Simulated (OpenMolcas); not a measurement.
# Fe⁴⁺ among point charges: CASSCF and CASPT2 levels and susceptibility, part 2 of 2

How does a field of 6 point charges split the states of Fe⁴⁺, and what χT follows?

OpenMolcas 26.06; ANO-RCC-VTZP, DKH2, active space 4 electrons in 5 orbitals (3d), orbitals: per spin and parity. Surroundings: 6 point charges of -1.6 e arranged as an octahedron (Oh), 1.75 Å from the ion. Earlier steps stand in the parts before.

**7. CASPT2: IPEA 0.25, imaginary shift 0.1 (closed shells correlated: 3s 3p)**

Input file a.inp:

```
>>> COPY JOB001 $Project.JobIph
&CASPT2
Multistate=5 1 2 3 4 5
NoMult
Frozen=2 3
IPEA=0.25
Imaginary=0.1
MaxIter=60
WThr=0.0 0.3 0.05
PrWF=0.5
NoMix
>>> COPY JOB002 $Project.JobIph
&CASPT2
Multistate=45 1 2 3 4 5 6 7 8 9 10 11 12 13 14 15 16 17 18 19 20 21 22
23 24 25 26 27 28 29 30 31 32 33 34 35 36 37 38 39 40 41 42 43 44 45
NoMult
Frozen=2 3
IPEA=0.25
Imaginary=0.1
MaxIter=60
WThr=0.0 0.3 0.05
PrWF=0.5
NoMix
>>> COPY JOB003 $Project.JobIph
&CASPT2
Multistate=50 1 2 3 4 5 6 7 8 9 10 11 12 13 14 15 16 17 18 19 20 21 22
23 24 25 26 27 28 29 30 31 32 33 34 35 36 37 38 39 40 41 42 43 44 45 46
47 48 49 50
NoMult
Frozen=2 3
IPEA=0.25
Imaginary=0.1
MaxIter=60
WThr=0.0 0.3 0.05
PrWF=0.5
NoMix
```

The program printed:

```text
Orbital specifications:
      -----------------------

      Symmetry species                           1   2
                                                ag  au
      Frozen orbitals                            2   3
      Inactive orbitals                          1   3
      Active orbitals                            5   0
      Secondary orbitals                        22  23
      Deleted orbitals                           0   0
      Number of basis functions                 30  29
Type of calculation                        SS-CASPT2
      Fock operator                              state-specific
      IPEA shift                                 0.25
      Real shift                                 0.00
      Imaginary shift                            0.10
      The input orbitals will be transformed to quasi-canonical
Reference energy:       -1279.1231926973
      E2 (Non-variational):      -0.3328841469
      Shift correction:          -0.0000503164
      E2 (Variational):          -0.3329344633
      Total energy:           -1279.4561271606
      Residual norm:              0.0000001545
      Reference weight:           0.96392
      Contributions to the CASPT2 correlation energy
      Active & Virtual Only:         -0.0411798759
      One Inactive Excited:          -0.1700188126
      Two Inactive Excited:          -0.1216854584
Reference energy:       -1279.1231926973
      E2 (Non-variational):      -0.3328155950
      Shift correction:          -0.0000502167
      E2 (Variational):          -0.3328658117
      Total energy:           -1279.4560585091
      Residual norm:              0.0000001351
      Reference weight:           0.96395
      Contributions to the CASPT2 correlation energy
      Active & Virtual Only:         -0.0411800963
      One Inactive Excited:          -0.1699475514
      Two Inactive Excited:          -0.1216879473
::    CASPT2 Root  1     Total energy:  -1279.45612716
::    CASPT2 Root  2     Total energy:  -1279.45605851
::    CASPT2 Root  3     Total energy:  -1279.44148822
::    CASPT2 Root  4     Total energy:  -1279.44148154
::    CASPT2 Root  5     Total energy:  -1279.44082696
Orbital specifications:
      -----------------------

      Symmetry species                           1   2
                                                ag  au
      Frozen orbitals                            2   3
      Inactive orbitals                          1   3
      Active orbitals                            5   0
      Secondary orbitals                        22  23
      Deleted orbitals                           0   0
      Number of basis functions                 30  29
Type of calculation                        SS-CASPT2
      Fock operator                              state-specific
      IPEA shift                                 0.25
      Real shift                                 0.00
      Imaginary shift                            0.10
      The input orbitals will be transformed to quasi-canonical
Reference energy:       -1279.0072442519
      E2 (Non-variational):      -0.3383628871
      Shift correction:          -0.0000528951
      E2 (Variational):          -0.3384157822
      Total energy:           -1279.3456600341
      Residual norm:              0.0000003491
      Reference weight:           0.96331
      Contributions to the CASPT2 correlation energy
      Active & Virtual Only:         -0.0449552333
      One Inactive Excited:          -0.1748715251
      Two Inactive Excited:          -0.1185361287
Reference energy:       -1279.0072442519
      E2 (Non-variational):      -0.3383400737
      Shift correction:          -0.0000529008
      E2 (Variational):          -0.3383929745
      Total energy:           -1279.3456372264
      Residual norm:              0.0000003492
      Reference weight:           0.96332
      Contributions to the CASPT2 correlation energy
      Active & Virtual Only:         -0.0449610391
      One Inactive Excited:          -0.1748474176
      Two Inactive Excited:          -0.1185316169
::    CASPT2 Root  1     Total energy:  -1279.34566003
::    CASPT2 Root  2     Total energy:  -1279.34563723
::    CASPT2 Root  3     Total energy:  -1279.34566706
::    CASPT2 Root  4     Total energy:  -1279.34053749
::    CASPT2 Root  5     Total energy:  -1279.34045294
::    CASPT2 Root  6     Total energy:  -1279.33598940
::    CASPT2 Root  7     Total energy:  -1279.33590593
::    CASPT2 Root  8     Total energy:  -1279.33589341
::    CASPT2 Root  9     Total energy:  -1279.33840007
::    CASPT2 Root 10     Total energy:  -1279.33831953
::    CASPT2 Root 11     Total energy:  -1279.33817529
::    CASPT2 Root 12     Total energy:  -1279.33156477
::    CASPT2 Root 13     Total energy:  -1279.32564300
::    CASPT2 Root 14     Total energy:  -1279.32562572
::    CASPT2 Root 15     Total energy:  -1279.32578738
::    CASPT2 Root 16     Total energy:  -1279.32137854
::    CASPT2 Root 17     Total energy:  -1279.32141151
::    CASPT2 Root 18     Total energy:  -1279.32139735
::    CASPT2 Root 19     Total energy:  -1279.32061770
::    CASPT2 Root 20     Total energy:  -1279.31222047
::    CASPT2 Root 21     Total energy:  -1279.31213088
::    CASPT2 Root 22     Total energy:  -1279.31195556
::    CASPT2 Root 23     Total energy:  -1279.31192595
::    CASPT2 Root 24     Total energy:  -1279.31190170
::    CASPT2 Root 25     Total energy:  -1279.30641643
::    CASPT2 Root 26     Total energy:  -1279.30628223
::    CASPT2 Root 27     Total energy:  -1279.30641130
::    CASPT2 Root 28     Total energy:  -1279.29978367
::    CASPT2 Root 29     Total energy:  -1279.29975127
::    CASPT2 Root 30     Total energy:  -1279.29975821
Orbital specifications:
      -----------------------

      Symmetry species                           1   2
                                                ag  au
      Frozen orbitals                            2   3
      Inactive orbitals                          1   3
      Active orbitals                            5   0
      Secondary orbitals                        22  23
      Deleted orbitals                           0   0
      Number of basis functions                 30  29
Type of calculation                        SS-CASPT2
      Fock operator                              state-specific
      IPEA shift                                 0.25
      Real shift                                 0.00
      Imaginary shift                            0.10
      The input orbitals will be transformed to quasi-canonical
Reference energy:       -1278.9467937609
      E2 (Non-variational):      -0.3432257302
      Shift correction:          -0.0000535764
      E2 (Variational):          -0.3432793066
      Total energy:           -1279.2900730676
      Residual norm:              0.0000002670
      Reference weight:           0.96264
      Contributions to the CASPT2 correlation energy
      Active & Virtual Only:         -0.0462628106
      One Inactive Excited:          -0.1794675904
      Two Inactive Excited:          -0.1174953292
Reference energy:       -1278.9467937609
      E2 (Non-variational):      -0.3438270785
      Shift correction:          -0.0000541504
      E2 (Variational):          -0.3438812289
      Total energy:           -1279.2906749899
      Residual norm:              0.0000002320
      Reference weight:           0.96247
      Contributions to the CASPT2 correlation energy
      Active & Virtual Only:         -0.0464789713
      One Inactive Excited:          -0.1797492733
      Two Inactive Excited:          -0.1175988340
::    CASPT2 Root  1     Total energy:  -1279.29007307
::    CASPT2 Root  2     Total energy:  -1279.29067499
::    CASPT2 Root  3     Total energy:  -1279.29038125
::    CASPT2 Root  4     Total energy:  -1279.28958935
::    CASPT2 Root  5     Total energy:  -1279.28997382
::    CASPT2 Root  6     Total energy:  -1279.28429076
::    CASPT2 Root  7     Total energy:  -1279.28659735
::    CASPT2 Root  8     Total energy:  -1279.28653052
::    CASPT2 Root  9     Total energy:  -1279.28657322
::    CASPT2 Root 10     Total energy:  -1279.28500174
::    CASPT2 Root 11     Total energy:  -1279.28144667
::    CASPT2 Root 12     Total energy:  -1279.28099276
::    CASPT2 Root 13     Total energy:  -1279.28115781
::    CASPT2 Root 14     Total energy:  -1279.26895259
::    CASPT2 Root 15     Total energy:  -1279.26865520
::    CASPT2 Root 16     Total energy:  -1279.26890560
::    CASPT2 Root 17     Total energy:  -1279.27140957
::    CASPT2 Root 18     Total energy:  -1279.27162166
::    CASPT2 Root 19     Total energy:  -1279.25261629
::    CASPT2 Root 20     Total energy:  -1279.25362488
::    CASPT2 Root 21     Total energy:  -1279.25329246
::    CASPT2 Root 22     Total energy:  -1279.26077671
::    CASPT2 Root 23     Total energy:  -1279.24407627
::    CASPT2 Root 24     Total energy:  -1279.24446736
::    CASPT2 Root 25     Total energy:  -1279.24131703
::    CASPT2 Root 26     Total energy:  -1279.22507453
::    CASPT2 Root 27     Total energy:  -1279.22531759
::    CASPT2 Root 28     Total energy:  -1279.22541073
::    CASPT2 Root 29     Total energy:  -1279.20532109
::    CASPT2 Root 30     Total energy:  -1279.20529208
```

Time for this run: 11 s (1 thread of Arm Neoverse V2, shared host).

SS-CASPT2: lowest energy less the reference's lowest, -0.3329 hartree; reference weights 0.951 to 0.964.

Spin-free states, with their symmetry labels:

```csv
state,degeneracy,E (cm-1),free-ion L (%)
5E,2,0,D (100)
5T2,3,3254,D (100)
3T1,3,24238,H (79)
3E,2,25371,H (99)
3T1,3,25853,H (57)
3T2,3,26373,H (80)
3A2,1,27331,F (100)
3T1,3,28621,H (48)
3T2,3,29563,F (74)
3A1,1,29733,G (100)
3E,2,31586,G (97)
3T1,3,31641,G (58)
3T1,3,32860,P (35)
3T2,3,34310,G (92)
1T2,3,36371,I (71)
1E,2,36501,I (91)
1T2,3,37207,G (51)
1A1,1,37550,I (58)
1A2,1,37706,I (100)
3E,2,37994,D (98)
1T1,3,38385,I (65)
3T2,3,39471,D (99)
1E,2,40510,G (93)
1T2,3,41098,I (79)
```

With spin-orbit coupling:

```tsv
E (cm-1)	Degeneracy	Label	2S+1
0	1	A1	5
51	3	T1	5
100	2	E	5
140	3	T2	5
180	1	A2	5
3170	3	T2	5
3210	3	T1	5
3280	1	A1	5
3600	3	T1	5
3620	2	E	5
3840	3	T2	5
24180	1	A1	3
24250	3	T2	3
24310	2	E	3
24390	3	T1	3
25280	1	A1	3
25480	3	T1	3
25510	3	T2	3
25570	3	T1	3
26310	2	E	3
26440	3	T1	3
26490	3	T2	3
26490	2	E	3
26640	3	T2	3
```

Powder χT (cm³ K/mol): 0.11 at 2 K, 0.28 at 5 K, 0.57 at 10 K, 1.09 at 20 K, 1.87 at 50 K, 2.26 at 100 K, 2.39 at 150 K, 2.46 at 200 K, 2.51 at 250 K, 2.54 at 300 K.

**8. The methods side by side**

A. CASSCF
B. SS-CASPT2, IPEA 0.25, imaginary shift 0.1 (closed shells correlated: 3s 3p)

```csv
method,ground state,first state of that spin (cm-1),first gap with spin-orbit (cm-1),χT at 300 K
A,5E,5T2 3271,49.4,2.55
B,5E,5T2 3254,50.6,2.54
```

**9. Results**

What follows sums up all 2 parts.

| quantity | value |
| --- | --- |
| method | SS-CASPT2, IPEA 0.25, imaginary shift 0.1 (closed shells correlated: 3s 3p) |
| spin-free ground state | 5E, 2-fold in its orbital part |
| first state of the same spin within the active space | 5T2 at 3250 cm⁻¹ |
| lowest level | 1-fold A1 |
| next level | 50.6 cm⁻¹ |
| χT at 300 K | 2.54 cm³ K/mol |
| effective moment at 300 K | 4.51 μB |

Cost by method:

```csv
method,time of its own steps,time with the reference
A. CASSCF,21 s,21 s
"B. SS-CASPT2, IPEA 0.25, imaginary shift 0.1, +3s 3p",11 s,32 s
```

Times are of one thread on a shared host.

What this shows: The spin-free ground state (5E) comes to 100 % from free-ion D terms and keeps the highest spin of the shell. χT at 300 K is 2.54, against 3.01 cm³ K/mol for the spin alone, so spin-orbit coupling lowers it. An active space of the d shell alone favours high spin; real ions in strong fields can be low spin. CASPT2 does not keep the components of a term degenerate, and the means are used. An orbital doublet at a regular site is open to a Jahn-Teller distortion, which this geometry leaves out. The field of point charges can differ much from that of real complexes. With metal d orbitals alone active, the gaps between spin states are rough; where two lie within a few thousand cm-1, their order is open. Point charges carry no covalency, so the field is a model and not that of real ligands.
